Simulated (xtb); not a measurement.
# GeAsH4F (SMILES [F][GeH2][AsH2]): GFN1-xTB

What is the vertical singlet–triplet gap of GeAsH4F at GFN1-xTB? 

The calculation is run with xtb 6.7.1.

10 further runs of the same task are left out: 10 set aside as unsound or not needed.

### 1 The structure to begin with

The species is GeAsH4F (7 atoms), meant as a singlet with charge 0. As SMILES, `[F][GeH2][AsH2]`. Geometry: a GFN2-xTB relaxation, a rough one for these elements and not checked as a minimum. This is one conformer, not always the lowest.

Bond lengths: F1–Ge2 1.772 Å, Ge2–As3 2.386 Å, Ge2–H4 1.524 Å, Ge2–H5 1.526 Å, As3–H6 1.503 Å, As3–H7 1.505 Å. Angles: F1–Ge2–As3 106.4°, F1–Ge2–H4 99.1°, F1–Ge2–H5 98.8°, As3–Ge2–H4 119.2°, As3–Ge2–H5 122.2°, Ge2–As3–H6 90.1°, Ge2–As3–H7 90.2°, H4–Ge2–H5 106.4°, H6–As3–H7 89.4°.

### 2 Energy and gradient at GFN1-xTB

Input file struc.xyz:

```xyz
7

F     -2.15559     0.07630     0.15582
Ge    -0.53889    -0.17066    -0.52720
As     0.94900    -0.39262     1.32430
H     -0.82963    -1.38715    -1.39877
H     -0.49708     1.03175    -1.46555
H      0.94297     1.09852     1.51077
H      2.12923    -0.25614     0.40063
```

Run with:

```bash
$ xtb --gfn 1 --chrg 0 --grad --parallel 1 -- struc.xyz > run.log 2> xtb.err
```

What it wrote:

```text
* xtb version 6.7.1
[...]
          :  # basis functions                  32          :
[...]
          :  # electrons                        20          :
[...]
          :  Hamiltonian                  GFN1-xTB          :
[...]
          :  net charge                          0          :
          :  unpaired electrons                  0          :
[...]
   *** convergence criteria satisfied after 11 iterations ***
[...]
         ::                     SUMMARY                     ::
         :::::::::::::::::::::::::::::::::::::::::::::::::::::
         :: total energy             -11.369307802371 Eh    ::
         :: gradient norm              0.028821044204 Eh/a0 ::
         :: HOMO-LUMO gap              4.980281233516 eV    ::
         ::.................................................::
         :: SCC energy               -11.395881535716 Eh    ::
         :: -> electrostatic           0.042923694782 Eh    ::
         :: repulsion energy           0.028464307228 Eh    ::
         :: dispersion energy         -0.001890573882 Eh    ::
         :: halogen bond corr.         0.000000000000 Eh    ::
         :: add. restraining           0.000000000000 Eh    ::
         :: total charge              -0.000000000000 e     ::
         :::::::::::::::::::::::::::::::::::::::::::::::::::::
[...]
        10        2.0000           -0.4295745             -11.6893 (HOMO)
        11                         -0.2465526              -6.7090 (LUMO)
[...]
     #   Z sym  total        # sym  WBO       # sym  WBO       # sym  WBO
 ---------------------------------------------------------------------------
     1   9 F    1.117 --     2 Ge   1.020
     2  32 Ge   4.036 --     3 As   1.088     1 F    1.020     4 H    0.904
                             5 H    0.898
     3  33 As   3.091 --     2 Ge   1.088     7 H    0.938     6 H    0.926
     4   1 H    1.000 --     2 Ge   0.904
     5   1 H    1.001 --     2 Ge   0.898
     6   1 H    1.001 --     3 As   0.926
     7   1 H    1.002 --     3 As   0.938
 ---------------------------------------------------------------------------
[...]
          | TOTAL ENERGY              -11.369307802371 Eh   |
          | GRADIENT NORM               0.028821044204 Eh/α |
          | HOMO-LUMO GAP               4.980281233516 eV   |
           -------------------------------------------------
[...]
```

Standard error:

```text
normal termination of xtb
```

Wall time 0.043 s (1 thread of Intel Xeon Platinum 8488C (Sapphire Rapids), shared host).

### 3 The triplet, same level

Input file mol.coord:

```
$coord
     -4.073474736982      0.144186103309      0.294457124739  f
     -1.018354511300     -0.322500660429     -0.996263612903  ge
      1.793350092270     -0.741944271051      2.502564306842  as
     -1.567773484773     -2.621333593775     -2.643292211343  h
     -0.939345062029      1.949724929083     -2.769488121945  h
      1.781955043738      2.075901942424      2.854941537301  h
      4.023661556337     -0.484034449562      0.757080977309  h
$end
```

Run with:

```bash
$ xtb -c 0 --uhf 2 --grad --json --gfn 1 -- mol.coord > mol.out 2> xtb.err
```

What it wrote:

```text
* xtb version 6.7.1
[...]
          :  # basis functions                  32          :
[...]
          :  # electrons                        20          :
[...]
          :  Hamiltonian                  GFN1-xTB          :
[...]
          :  net charge                          0          :
          :  unpaired electrons                  2          :
[...]
   *** convergence criteria satisfied after 15 iterations ***
[...]
         ::                     SUMMARY                     ::
         :::::::::::::::::::::::::::::::::::::::::::::::::::::
         :: total energy             -11.181635865825 Eh    ::
         :: gradient norm              0.064620008160 Eh/a0 ::
         :: HOMO-LUMO gap              0.146995582248 eV    ::
         ::.................................................::
         :: SCC energy               -11.208209599169 Eh    ::
         :: -> electrostatic           0.034746978420 Eh    ::
         :: repulsion energy           0.028464307227 Eh    ::
         :: dispersion energy         -0.001890573882 Eh    ::
         :: halogen bond corr.         0.000000000000 Eh    ::
         :: add. restraining           0.000000000000 Eh    ::
         :: total charge              -0.000000000000 e     ::
         :::::::::::::::::::::::::::::::::::::::::::::::::::::
[...]
        11        0.9450           -0.2277053              -6.1962 (HOMO)
        12        0.0550           -0.2223033              -6.0492 (LUMO)
[...]
     #   Z sym  total        # sym  WBO       # sym  WBO       # sym  WBO
 ---------------------------------------------------------------------------
     1   9 f    1.131 --     2 ge   1.009
     2  32 ge   3.963 --     3 as   1.029     1 f    1.009     4 h    0.898
                             5 h    0.875
     3  33 as   2.950 --     2 ge   1.029     7 h    0.916     6 h    0.883
     4   1 h    0.999 --     2 ge   0.898
     5   1 h    0.989 --     2 ge   0.875
     6   1 h    0.987 --     3 as   0.883
     7   1 h    0.994 --     3 as   0.916
 ---------------------------------------------------------------------------
[...]
          | TOTAL ENERGY              -11.181635865825 Eh   |
          | GRADIENT NORM               0.064620008160 Eh/α |
          | HOMO-LUMO GAP               0.146995582248 eV   |
           -------------------------------------------------
[...]
```

Standard error:

```text
normal termination of xtb
```

Wall time 0.047 s (1 thread of Intel Xeon Platinum 8488C (Sapphire Rapids), shared host).

### 4 What came out

At GFN1-xTB:

| quantity | value |
| --- | --- |
| singlet: total energy | -11.36931 Eh |
| singlet: dipole moment | 3.65 D |
| singlet: HOMO energy | -11.69 eV |
| singlet: LUMO energy | -6.71 eV |
| singlet: HOMO–LUMO gap | 4.98 eV |
| singlet: dispersion energy | -4.96 kJ/mol |
| singlet: largest force on an atom | 0.898 eV/Å |
| triplet: total energy | -11.18164 Eh |
| triplet: dipole moment | 2.99 D |
| triplet: HOMO energy (partly filled) | -6.20 eV |
| triplet: LUMO energy | -6.05 eV |
| triplet: dispersion energy | -4.96 kJ/mol |
| triplet: largest force on an atom | 1.981 eV/Å |
| vertical energy of the triplet above the singlet | 5.107 eV |

What this shows: The method runs without spin polarisation, so open shells lack the exchange term that lowers high spin: such gaps come out too high and can have the wrong sign. The largest force (singlet) is 0.90 eV/Å: the shape isn't a stationary point for this species at this level. At this shape the triplet lies 5.11 eV (493 kJ/mol) above the singlet.
